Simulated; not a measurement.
# CaLa: a trial structure relaxed, part 2 of 3

The task: take a trial cell of CaLa to zero force and stress.

DFT PBE, scalar-relativistic, plane waves, PAW.

### 3 Rough relaxation on the coarse mesh

input.yaml reads:

```yaml
crystal:
  lattice:
    - [0.0, 3.02844236, 3.02844236]
    - [3.02844236, 0.0, 3.02844236]
    - [3.02844236, 3.02844236, 0.0]
  atoms:
    - { symbol: Ca, position: [0.5, 0.5, 0.5] }
    - { symbol: La, position: [0.0, 0.0, 0.0] }
basis:
  ecutwfc: 420
kpoints:
  mp_grid: { grid: [6, 6, 6] }
hamiltonian:
  xc: pbe
scf:
  occupations: { method: gaussian, width: 0.1 }
  lower_state_search: "off"
output:
  forces: true
  stress: true
  eigenvalues: true
relax:
  adjacent_minimum: "off"
  f_tol: 0.04
  max_steps: 70
  cell: { stress_tol: 0.4 }
```

On the command line:

```bash
$ dft run input.yaml --threads 1 --pin off --max-ram 2048MiB --backend cpu --events-out ev --progress --plain --runs-dir out
```

What it wrote:

```text
Warning: RAYON_NUM_THREADS=1 ignored (pool sized by the plan → 1); use --threads N
Engine: dft, x86_64-unknown-linux-gnu
Pseudopotentials: kind: paw
Pseudopotential: Ca, paw, valence charge 10, recommended cutoff 420 eV (normal), Ca.paw
Pseudopotential: La, paw, valence charge 11, recommended cutoff 420 eV (normal), La.paw
Functional definition: PBE
  parameter kappa = 0.804
  parameter beta = 0.06672455060314922
  exchange = pbe_x(kappa = kappa, mu = beta*pi^2/3)
  correlation = pbe_c(beta = beta)
Crystal: 2 atoms, lattice volume = 55.550 Å³
Basis set: ecut = 420 eV, 1067 PW (Γ), exchange–correlation on 60×60×60 points (8 copies of the dense FFT grid, shifted against one another)
Bands: 15, of which v1, the nominal top of the filled ones, is band 11 counted from 1 (10 counted from 0)
Symmetry: 48 space group operations
Space group: Fm-3m (ITA 225), of the structure as read, at distance tolerance 3.8e-5 Å
k-points: 16 of 216
Non-local potential: Ca, projectors of the file, l = 0: 3, l = 1: 2, l = 2: 2
Non-local potential: La, projectors of the file, l = 0: 3, l = 1: 2, l = 2: 2, l = 3: 3
PAW form: soft (Blöchl's): semilocal exchange-correlation on the pseudo side does not see the compensation charge
PAW one-centre angular grid: Ca, 110 points (default); XC on 64 Gauss nodes
PAW one-centre angular grid: La, 590 points (default); XC on 64 Gauss nodes
Initial density: superposition of atomic densities (neutral atoms: chi_scale 0, normalization atom), corrected by the library's trained network
Initial wavefunctions: pseudopotential atomic-orbital guess
Functional: x = pbe(κ = 0.804, μ = 0.2195149727645171), c = pbe(β = 0.06672455060314922)
SCF iter   1: F=—  HF=-8064.790712 eV  |F-HF|=—  |Δ(HF+E_count)|=         —  Δρ=4.01e-3  dr2=5.55e-3  ethr=1.77e-3  ⟨swp⟩=5.2  Hψ=1282  notcnv=0
preconditioner: auto → Kerker (q_TF=auto, 2.320 Å⁻¹)  [metal: Δε(μ)=0.097 eV  Ē_g=2.159 eV  σ=0.100 eV  W_gap=0.42  n_scr=14 (ndim 8)  ℏωp=11.1 eV  f_vac=0.000  D(μ)=2.90/eV (n_scr^D=26)]
SCF iter   2: F=—  HF=-8064.793613 eV  |F-HF|=—  |Δ(HF+E_count)|=   2.90e-3  Δρ=2.47e-3  dr2=2.30e-3  ethr=2.64e-5  ⟨swp⟩=2.3  Hψ=530  notcnv=0
SCF iter   3: F=—  HF=-8064.795387 eV  |F-HF|=—  |Δ(HF+E_count)|=   1.77e-3  Δρ=5.40e-4  dr2=1.50e-4  ethr=1.10e-5  ⟨swp⟩=2.7  Hψ=403  notcnv=0
SCF iter   4: F=—  HF=-8064.795445 eV  |F-HF|=—  |Δ(HF+E_count)|=   5.73e-5  Δρ=9.92e-5  dr2=7.30e-6  ethr=7.14e-7  ⟨swp⟩=2.5  Hψ=346  notcnv=0
SCF iter   5: F=—  HF=-8064.795441 eV  |F-HF|=—  |Δ(HF+E_count)|=   3.72e-6  Δρ=2.74e-5  dr2=5.37e-7  ethr=3.48e-8  ⟨swp⟩=2.1  Hψ=326  notcnv=0
SCF iter   6: F=-8064.795441 eV  HF=-8064.795441 eV  |F-HF|=4.72e-9  |Δ(HF+E_count)|=   4.45e-8  Δρ=5.43e-6  dr2=1.44e-8  ethr=4.76e-10  ⟨swp⟩=6.4  Hψ=1350  notcnv=0
SCF 1 converged in 6 iterations: F = -8064.795441 eV  dr2 = 1.44e-8
relax step   1: F+E_penalty+E_count = -8064.79544074 eV  Δ(F+E_penalty+E_count) = +0.000e0 eV  max|allowed force component| = 2.376e-29 eV/Å  Δτ_max = 0.0000 Å  P = +13.439 GPa  Ω = 55.550 Å³  (6 SCF iters, dr2 threshold 1.00e-7 eV, accepted)
Crystal: 2 atoms, lattice volume = 64.098 Å³
Basis set: ecut = 420 eV, 1243 PW (Γ), exchange–correlation on 60×60×60 points (8 copies of the dense FFT grid, shifted against one another)
Initial density: handed on by an earlier stage of this run
Initial wavefunctions: those handed on with the density
iter 1 solved again at ethr=1.71e-4 eV; its pass at ethr=3.10e-3 eV (dr2=3.59e-2 eV) is discarded
SCF iter   1: F=—  HF=-8065.339302 eV  |F-HF|=—  |Δ(HF+E_count)|=         —  Δρ=6.23e-3  dr2=3.84e-2  ethr=1.71e-4  ⟨swp⟩=1.9  Hψ=2190  notcnv=0
preconditioner: auto → Kerker (q_TF=auto, 2.265 Å⁻¹)  [metal: Δε(μ)=0.027 eV  Ē_g=1.850 eV  σ=0.100 eV  W_gap=0.15  n_scr=14 (ndim 8)  ℏωp=10.4 eV  f_vac=0.000  D(μ)=4.93/eV (n_scr^D=58)]
SCF iter   2: F=—  HF=-8065.329955 eV  |F-HF|=—  |Δ(HF+E_count)|=   9.35e-3  Δρ=2.96e-3  dr2=7.94e-3  ethr=1.71e-4  ⟨swp⟩=3.0  Hψ=373  notcnv=0
SCF iter   3: F=—  HF=-8065.327523 eV  |F-HF|=—  |Δ(HF+E_count)|=   2.43e-3  Δρ=5.20e-4  dr2=1.96e-4  ethr=3.78e-5  ⟨swp⟩=2.8  Hψ=437  notcnv=0
SCF iter   4: F=—  HF=-8065.327507 eV  |F-HF|=—  |Δ(HF+E_count)|=   1.60e-5  Δρ=1.06e-4  dr2=7.76e-6  ethr=9.34e-7  ⟨swp⟩=2.4  Hψ=406  notcnv=0
SCF iter   5: F=—  HF=-8065.327506 eV  |F-HF|=—  |Δ(HF+E_count)|=   1.12e-6  Δρ=2.43e-5  dr2=6.71e-7  ethr=3.70e-8  ⟨swp⟩=2.5  Hψ=408  notcnv=0
SCF iter   6: F=-8065.327505 eV  HF=-8065.327505 eV  |F-HF|=3.69e-9  |Δ(HF+E_count)|=   9.64e-8  Δρ=5.00e-6  dr2=1.26e-8  ethr=9.52e-10  ⟨swp⟩=7.9  Hψ=1474  notcnv=0
SCF 2 converged in 6 iterations: F = -8065.327505 eV  dr2 = 1.26e-8
relax step   2: F+E_penalty+E_count = -8065.32750545 eV  Δ(F+E_penalty+E_count) = -5.321e-1 eV  max|allowed force component| = 1.366e-29 eV/Å  Δτ_max = 0.0000 Å  P = +7.135 GPa  Ω = 64.098 Å³  energy of the carried Pulay correction = -2.911e-4 eV  (6 SCF iters, dr2 threshold 2.00e-7 eV, accepted)
Crystal: 2 atoms, lattice volume = 73.458 Å³
Basis set: ecut = 420 eV, 1459 PW (Γ), exchange–correlation on 60×60×60 points (8 copies of the dense FFT grid, shifted against one another)
iter 1 solved again at ethr=1.38e-4 eV; its pass at ethr=3.10e-3 eV (dr2=2.89e-2 eV) is discarded
SCF iter   1: F=—  HF=-8065.618975 eV  |F-HF|=—  |Δ(HF+E_count)|=         —  Δρ=5.05e-3  dr2=3.12e-2  ethr=1.38e-4  ⟨swp⟩=1.6  Hψ=2336  notcnv=0
preconditioner: auto → Kerker (q_TF=auto, 2.214 Å⁻¹)  [metal: Δε(μ)=0.095 eV  Ē_g=1.702 eV  σ=0.100 eV  W_gap=0.47  n_scr=14 (ndim 8)  ℏωp=9.7 eV  f_vac=0.000  D(μ)=5.07/eV (n_scr^D=58)]
SCF iter   2: F=—  HF=-8065.611468 eV  |F-HF|=—  |Δ(HF+E_count)|=   7.51e-3  Δρ=2.31e-3  dr2=6.09e-3  ethr=1.38e-4  ⟨swp⟩=3.2  Hψ=392  notcnv=0
SCF iter   3: F=—  HF=-8065.610194 eV  |F-HF|=—  |Δ(HF+E_count)|=   1.27e-3  Δρ=4.75e-4  dr2=1.18e-4  ethr=2.90e-5  ⟨swp⟩=2.2  Hψ=437  notcnv=0
SCF iter   4: F=—  HF=-8065.610176 eV  |F-HF|=—  |Δ(HF+E_count)|=   1.78e-5  Δρ=9.73e-5  dr2=1.32e-5  ethr=5.60e-7  ⟨swp⟩=2.4  Hψ=423  notcnv=0
SCF iter   5: F=-8065.610174 eV  HF=-8065.610174 eV  |F-HF|=3.61e-8  |Δ(HF+E_count)|=   1.94e-6  Δρ=1.95e-5  dr2=1.82e-7  ethr=9.52e-10  ⟨swp⟩=7.8  Hψ=1729  notcnv=0
SCF 3 converged in 5 iterations: F = -8065.610174 eV  dr2 = 1.82e-7
relax step   3: F+E_penalty+E_count = -8065.61017447 eV  Δ(F+E_penalty+E_count) = -2.827e-1 eV  max|allowed force component| = 8.487e-29 eV/Å  Δτ_max = 0.0000 Å  P = +2.858 GPa  Ω = 73.458 Å³  energy of the carried Pulay correction = -5.660e-4 eV  (5 SCF iters, dr2 threshold 2.00e-7 eV, accepted)
Crystal: 2 atoms, lattice volume = 81.374 Å³
Basis set: ecut = 420 eV, 1639 PW (Γ), exchange–correlation on 60×60×60 points (8 copies of the dense FFT grid, shifted against one another)
iter 1 solved again at ethr=6.32e-5 eV; its pass at ethr=3.10e-3 eV (dr2=1.33e-2 eV) is discarded
SCF iter   1: F=—  HF=-8065.691096 eV  |F-HF|=—  |Δ(HF+E_count)|=         —  Δρ=3.52e-3  dr2=1.48e-2  ethr=6.32e-5  ⟨swp⟩=2.1  Hψ=2310  notcnv=0
preconditioner: auto → Kerker (q_TF=auto, 2.177 Å⁻¹)  [metal: Δε(μ)=0.044 eV  Ē_g=1.637 eV  σ=0.100 eV  W_gap=0.24  n_scr=14 (ndim 8)  ℏωp=9.2 eV  f_vac=0.000  D(μ)=5.45/eV (n_scr^D=58)]
SCF iter   2: F=—  HF=-8065.687589 eV  |F-HF|=—  |Δ(HF+E_count)|=   3.51e-3  Δρ=1.49e-3  dr2=2.48e-3  ethr=6.32e-5  ⟨swp⟩=2.9  Hψ=382  notcnv=0
SCF iter   3: F=—  HF=-8065.687341 eV  |F-HF|=—  |Δ(HF+E_count)|=   2.48e-4  Δρ=3.84e-4  dr2=8.28e-5  ethr=1.18e-5  ⟨swp⟩=2.1  Hψ=425  notcnv=0
SCF iter   4: F=—  HF=-8065.687322 eV  |F-HF|=—  |Δ(HF+E_count)|=   1.92e-5  Δρ=1.22e-4  dr2=1.92e-5  ethr=3.94e-7  ⟨swp⟩=2.2  Hψ=402  notcnv=0
SCF iter   5: F=—  HF=-8065.687320 eV  |F-HF|=—  |Δ(HF+E_count)|=   2.22e-6  Δρ=2.79e-5  dr2=7.86e-7  ethr=9.14e-8  ⟨swp⟩=2.2  Hψ=354  notcnv=0
SCF iter   6: F=-8065.687320 eV  HF=-8065.687320 eV  |F-HF|=4.94e-8  |Δ(HF+E_count)|=   3.75e-8  Δρ=7.38e-6  dr2=7.31e-8  ethr=9.52e-10  ⟨swp⟩=8.0  Hψ=1491  notcnv=0
SCF 4 converged in 6 iterations: F = -8065.687320 eV  dr2 = 7.31e-8
relax step   4: F+E_penalty+E_count = -8065.68731992 eV  Δ(F+E_penalty+E_count) = -7.715e-2 eV  max|allowed force component| = 3.011e-29 eV/Å  Δτ_max = 0.0000 Å  P = +0.402 GPa  Ω = 81.374 Å³  energy of the carried Pulay correction = -7.698e-4 eV  (6 SCF iters, dr2 threshold 2.00e-7 eV, accepted)
Crystal: 2 atoms, lattice volume = 82.836 Å³
iter 1 solved again at ethr=1.34e-6 eV; its pass at ethr=3.10e-3 eV (dr2=2.81e-4 eV) is discarded
SCF iter   1: F=—  HF=-8065.689299 eV  |F-HF|=—  |Δ(HF+E_count)|=         —  Δρ=5.31e-4  dr2=3.14e-4  ethr=1.34e-6  ⟨swp⟩=2.5  Hψ=2269  notcnv=0
preconditioner: auto → Kerker (q_TF=auto, 2.170 Å⁻¹)  [metal: Δε(μ)=0.041 eV  Ē_g=1.689 eV  σ=0.100 eV  W_gap=0.22  n_scr=14 (ndim 8)  ℏωp=9.1 eV  f_vac=0.000  D(μ)=5.35/eV (n_scr^D=58)]
SCF iter   2: F=—  HF=-8065.689227 eV  |F-HF|=—  |Δ(HF+E_count)|=   7.16e-5  Δρ=2.38e-4  dr2=5.69e-5  ethr=1.34e-6  ⟨swp⟩=2.0  Hψ=278  notcnv=0
SCF iter   3: F=—  HF=-8065.689192 eV  |F-HF|=—  |Δ(HF+E_count)|=   3.46e-5  Δρ=5.92e-5  dr2=2.14e-6  ethr=2.71e-7  ⟨swp⟩=2.0  Hψ=390  notcnv=0
SCF iter   4: F=—  HF=-8065.689193 eV  |F-HF|=—  |Δ(HF+E_count)|=   6.91e-7  Δρ=2.33e-5  dr2=6.08e-7  ethr=9.52e-10  ⟨swp⟩=8.9  Hψ=1584  notcnv=0
SCF iter   5: F=-8065.689193 eV  HF=-8065.689193 eV  |F-HF|=2.18e-9  |Δ(HF+E_count)|=   7.07e-8  Δρ=3.96e-6  dr2=1.08e-8  ethr=9.52e-10  ⟨swp⟩=7.2  Hψ=1209  notcnv=0
SCF 5 converged in 5 iterations: F = -8065.689193 eV  dr2 = 1.08e-8
relax step   5: F+E_penalty+E_count = -8065.68919306 eV  Δ(F+E_penalty+E_count) = -1.873e-3 eV  max|allowed force component| = 9.179e-30 eV/Å  Δτ_max = 0.0000 Å  P = +0.018 GPa  Ω = 82.836 Å³  energy of the carried Pulay correction = -8.049e-4 eV  (5 SCF iters, dr2 threshold 2.00e-7 eV, accepted)
Basis set: ecut = 420 eV, 1639 PW (Γ), exchange–correlation on 72×72×72 points (8 copies of the dense FFT grid, shifted against one another)
Initial wavefunctions: pseudopotential atomic-orbital guess (no wavefunctions were taken with the density)
iter 1 solved again at ethr=7.72e-7 eV; its pass at ethr=3.10e-3 eV (dr2=1.62e-4 eV) is discarded
SCF iter   1: F=—  HF=-8065.707380 eV  |F-HF|=—  |Δ(HF+E_count)|=         —  Δρ=6.67e-4  dr2=6.20e-5  ethr=7.72e-7  ⟨swp⟩=3.1  Hψ=2090  notcnv=0
preconditioner: auto → Kerker (q_TF=auto, 2.170 Å⁻¹)  [metal: Δε(μ)=0.043 eV  Ē_g=1.697 eV  σ=0.100 eV  W_gap=0.23  n_scr=14 (ndim 8)  ℏωp=9.1 eV  f_vac=0.000  D(μ)=5.35/eV (n_scr^D=58)]
SCF iter   2: F=—  HF=-8065.707451 eV  |F-HF|=—  |Δ(HF+E_count)|=   7.10e-5  Δρ=3.50e-4  dr2=1.46e-5  ethr=2.95e-7  ⟨swp⟩=2.5  Hψ=416  notcnv=0
SCF iter   3: F=—  HF=-8065.707484 eV  |F-HF|=—  |Δ(HF+E_count)|=   3.30e-5  Δρ=3.82e-5  dr2=2.25e-7  ethr=6.97e-8  ⟨swp⟩=2.0  Hψ=396  notcnv=0
SCF iter   4: F=—  HF=-8065.707487 eV  |F-HF|=—  |Δ(HF+E_count)|=   2.39e-6  Δρ=2.03e-6  dr2=4.67e-9  ethr=1.07e-9  ⟨swp⟩=2.1  Hψ=399  notcnv=0
SCF iter   5: F=-8065.707487 eV  HF=-8065.707487 eV  |F-HF|=6.46e-11  |Δ(HF+E_count)|=   1.01e-9  Δρ=5.88e-7  dr2=3.73e-10  ethr=6.10e-12  ⟨swp⟩=5.2  Hψ=937  notcnv=0
SCF 6 converged in 5 iterations: F = -8065.707487 eV  dr2 = 3.73e-10
relax step   6: F+E_penalty+E_count = -8065.70748653 eV  Δ(F+E_penalty+E_count) = -1.829e-2 eV  max|allowed force component| = 7.494e-30 eV/Å  Δτ_max = 0.0000 Å  P = +0.400 GPa  Ω = 82.836 Å³  stress off target by 4.00e-1 GPa  SCF on the basis re-selected at this cell (its energy is not comparable with the rows above)  (5 SCF iters)
basis re-selected at this cell: Δ(F+E_penalty+E_count) = -1.829e-2 eV, ΔP = +0.382 GPa vs the last step (what re-selecting the basis moved, of the pressure what is left beyond the Pulay correction that the steps carried, after the strain that the cell walked since its last selection, with what the two solves' SCF thresholds leave and, on support functions, any second-order correction that the steps lacked; it is no measure of the basis error at this ecutwfc). The dense FFT grid was sized anew with the basis: this SCF ran on 36×36×36 points, the steps before it on 30×30×30, so part of this shift can come from that change (see relax.cell in the input reference). This SCF's stress stands 4.00e-1 GPa from its target on what of the cell is left free (relax.cell.stress_tol is 4.00e-1 GPa) and its largest allowed force component is 7.49e-30 eV/Å (relax.f_tol is 4.00e-2 eV/Å): not within both, so this SCF does not close the relaxation
Crystal: 2 atoms, lattice volume = 84.398 Å³
iter 1 solved again at ethr=1.53e-6 eV; its pass at ethr=3.10e-3 eV (dr2=3.22e-4 eV) is discarded
SCF iter   1: F=—  HF=-8065.709799 eV  |F-HF|=—  |Δ(HF+E_count)|=         —  Δρ=5.64e-4  dr2=3.62e-4  ethr=1.53e-6  ⟨swp⟩=2.2  Hψ=2123  notcnv=0
preconditioner: auto → Kerker (q_TF=auto, 2.164 Å⁻¹)  [metal: Δε(μ)=0.033 eV  Ē_g=1.632 eV  σ=0.100 eV  W_gap=0.19  n_scr=14 (ndim 8)  ℏωp=9.0 eV  f_vac=0.000  D(μ)=5.22/eV (n_scr^D=58)]
SCF iter   2: F=—  HF=-8065.709713 eV  |F-HF|=—  |Δ(HF+E_count)|=   8.60e-5  Δρ=2.28e-4  dr2=5.10e-5  ethr=1.53e-6  ⟨swp⟩=2.1  Hψ=290  notcnv=0
SCF iter   3: F=—  HF=-8065.709703 eV  |F-HF|=—  |Δ(HF+E_count)|=   9.83e-6  Δρ=5.88e-5  dr2=2.07e-6  ethr=2.43e-7  ⟨swp⟩=2.8  Hψ=404  notcnv=0
SCF iter   4: F=-8065.709705 eV  HF=-8065.709705 eV  |F-HF|=3.30e-8  |Δ(HF+E_count)|=   1.08e-6  Δρ=9.63e-6  dr2=7.89e-8  ethr=9.52e-10  ⟨swp⟩=7.9  Hψ=1388  notcnv=0
SCF 7 converged in 4 iterations: F = -8065.709705 eV  dr2 = 7.89e-8
relax step   7: F+E_penalty+E_count = -8065.70970455 eV  Δ(F+E_penalty+E_count) = -2.218e-3 eV  max|allowed force component| = 2.965e-29 eV/Å  Δτ_max = 0.0000 Å  P = +0.068 GPa  Ω = 84.398 Å³  energy of the carried Pulay correction = -4.786e-5 eV  (4 SCF iters, dr2 threshold 2.00e-7 eV, accepted)
iter 1 solved again at ethr=5.42e-7 eV; its pass at ethr=3.10e-3 eV (dr2=1.14e-4 eV) is discarded
SCF iter   1: F=—  HF=-8065.709751 eV  |F-HF|=—  |Δ(HF+E_count)|=         —  Δρ=1.77e-5  dr2=1.02e-7  ethr=5.42e-7  ⟨swp⟩=3.2  Hψ=2107  notcnv=0
eigensolver tolerance schedule: the retry pair's looser diagonalisation over-reported the residual by 1114.35 of it (diagonalisation noise at 0.24 of the residual, at the tolerance the schedule requests for it); recorded, not acted on — ethr = c·dr2/N_el stays at c = 1.0e-1
preconditioner: auto → Kerker (q_TF=auto, 2.164 Å⁻¹)  [metal: Δε(μ)=0.034 eV  Ē_g=1.645 eV  σ=0.100 eV  W_gap=0.19  n_scr=14 (ndim 8)  ℏωp=9.0 eV  f_vac=0.000  D(μ)=5.22/eV (n_scr^D=58)]
SCF iter   2: F=—  HF=-8065.709747 eV  |F-HF|=—  |Δ(HF+E_count)|=   3.82e-6  Δρ=1.00e-5  dr2=4.03e-8  ethr=4.86e-10  ⟨swp⟩=2.2  Hψ=419  notcnv=0
SCF iter   3: F=-8065.709747 eV  HF=-8065.709747 eV  |F-HF|=7.98e-10  |Δ(HF+E_count)|=   5.81e-8  Δρ=1.36e-6  dr2=1.05e-9  ethr=6.10e-12  ⟨swp⟩=3.8  Hψ=1100  notcnv=0
SCF 8 converged in 3 iterations: F = -8065.709747 eV  dr2 = 1.05e-9
relax step   8: F+E_penalty+E_count = -8065.70974707 eV  Δ(F+E_penalty+E_count) = -4.253e-5 eV  max|allowed force component| = 9.210e-29 eV/Å  Δτ_max = 0.0000 Å  P = +0.067 GPa  Ω = 84.398 Å³  stress off target by 6.73e-2 GPa  SCF on the basis re-selected at this cell (its energy is not comparable with the rows above)  (3 SCF iters)
basis re-selected at this cell: Δ(F+E_penalty+E_count) = -4.253e-5 eV, ΔP = -0.001 GPa vs the last step (what re-selecting the basis moved, of the pressure what is left beyond the Pulay correction that the steps carried, after the strain that the cell walked since its last selection, with what the two solves' SCF thresholds leave and, on support functions, any second-order correction that the steps lacked; it is no measure of the basis error at this ecutwfc). This SCF's stress stands 6.73e-2 GPa from its target on what of the cell is left free (relax.cell.stress_tol is 4.00e-1 GPa) and its largest allowed force component is 9.21e-29 eV/Å (relax.f_tol is 4.00e-2 eV/Å): within both
SCF converged after 3 iterations
Free energy (F): -8065.709747 eV
Harris-Foulkes:  -8065.709747 eV  (|F-HF|=7.98e-10)
Internal energy: -8065.683645 eV  (E = F + TS)
E sigma→0 (E₀):  -8065.696696 eV
Entropy (-TS):   -0.026102 eV (-13.051 meV/atom)
Fermi energy:    7.112241 eV
--- Per-component energies (eV) ---
  E_band       = -245.812000
  E_kinetic    = 467.296993
  E_local      = -1266.680404  (includes V_loc(G=0)·N_el)
  E_nonlocal   = 158.639473
  E_hartree    = 418.952029
  E_xc         = -274.178166
  E_vxc        = -315.510826  (∫ρ·V_xc dr)
  E_paw        = -6274.101859  (= ΣΔE_a)
  E_vpaw       = -127.461806  (= ΣTr[D̂ρ^β])
  E_aug_tail   = -0.000006  (compensation charges beyond the density's cutoff)
  E_ewald      = -1295.611704
  E_smearing   = -0.026102  (= −TS)
  E_closure    = -0.000000  (closes the sum)
  Σ components = -8065.709747   (vs F -8065.709747, Δ=0.00e0)
--- Forces (eV/Å), atoms counted from 1 ---
  atom   1  Ca    -0.00000000     0.00000000     0.00000000
  atom   2  La     0.00000000     0.00000000     0.00000000
  max |Σ_I F_I| component: 1.86e-28 eV/Å
--- Stress (GPa, compression-positive) ---
        0.067299       0.000000      -0.000000
        0.000000       0.067299      -0.000000
       -0.000000      -0.000000       0.067299
  P = ⅓ Tr σ = 0.0673 GPa (0.673 kbar)
--- Band table (eV; the first three rows and the last of 16) ---
  k-point 0: bands = ["-34.6032", "-26.4484", "-15.6314", "-15.6314", "-15.6314", "-10.0470", "-10.0470", "-10.0470", "3.6491", "6.9811", "6.9811", "6.9811", "7.0847", "7.0847", "8.0213"]
  k-point 1: bands = ["-34.6030", "-26.4476", "-15.6321", "-15.6310", "-15.6310", "-10.0757", "-10.0550", "-10.0550", "4.0073", "6.8285", "7.1410", "7.1410", "7.2758", "7.2758", "8.0212"]
  k-point 2: bands = ["-34.6026", "-26.4461", "-15.6334", "-15.6303", "-15.6303", "-10.1320", "-10.0708", "-10.0708", "4.9295", "6.6282", "7.4288", "7.4288", "7.7726", "7.7726", "7.9280"]
  k-point 15: bands = ["-34.6022", "-26.4430", "-15.6470", "-15.6417", "-15.6329", "-10.1127", "-10.0951", "-10.0896", "6.0865", "6.1843", "6.9769", "7.5934", "7.9516", "8.0561", "8.0683"]
--- Relaxed structure (6 steps of the walk, 6 accepted, 2 SCFs on fresh bases) ---
  F+E_penalty+E_count = -8065.70974707 eV   max|allowed force component| = 9.210e-29 eV/Å   (the final SCF, on the basis selected at the relaxed cell)
  cell:  # Å, volume = 84.3975 Å³
    - [-1.0876006356955001e-33, 3.4815011647879084, 3.4815011647879084]
    - [3.4815011647879093, -1.127806305642567e-33, 3.4815011647879084]
    - [3.4815011647879093, 3.4815011647879084, -5.3381983563382725e-34]
  atoms:
    - { symbol: Ca, position: [0.4999999999999998, 0.5, 0.5] }
    - { symbol: La, position: [1.987335521327486e-35, -2.1198245560910592e-35, -1.854846486582967e-35] }
```

It took 8.7 s on 1 thread of Intel Xeon Platinum 8488C (Sapphire Rapids), shared host; peak memory 0.42 GiB.

The steps of the relaxation:

```
step  energy from step 1 (eV/cell)  largest force component (eV/Å)  pressure (GPa)  volume (Å³)
   1                        0.0000                          0.0000           13.44        55.55
   2                       -0.5321                          0.0000            7.13        64.10
   3                       -0.8147                          0.0000            2.86        73.46
   4                       -0.8919                          0.0000            0.40        81.37
   5                       -0.8938                          0.0000            0.02        82.84
   6                       -0.9120                          0.0000            0.40        82.84
   7                       -0.9143                          0.0000            0.07        84.40
   8                       -0.9143                          0.0000            0.07        84.40
```

Step 1 is the start. Steps 6, 8 each repeat the geometry before them on a plane-wave basis chosen anew, so the energy can jump there without any move.

Lengths and angles in the start's conventional setting:

|  | before | after | change |
| --- | --- | --- | --- |
| a (Å) | 6.057 | 6.963 | +15.0 % |
| b (Å) | 6.057 | 6.963 | +15.0 % |
| c (Å) | 6.057 | 6.963 | +15.0 % |
| volume (Å³/atom) | 27.78 | 42.20 | +51.9 % |
| shortest distance (Å) | 3.028 | 3.482 | +15.0 % |
| space group (0.01 Å) | Fm-3m | Fm-3m | same |

Forces and stress were held to the start's 48 operations: a distortion of lower symmetry was not tested.

(Continued in part 3 of 3.)
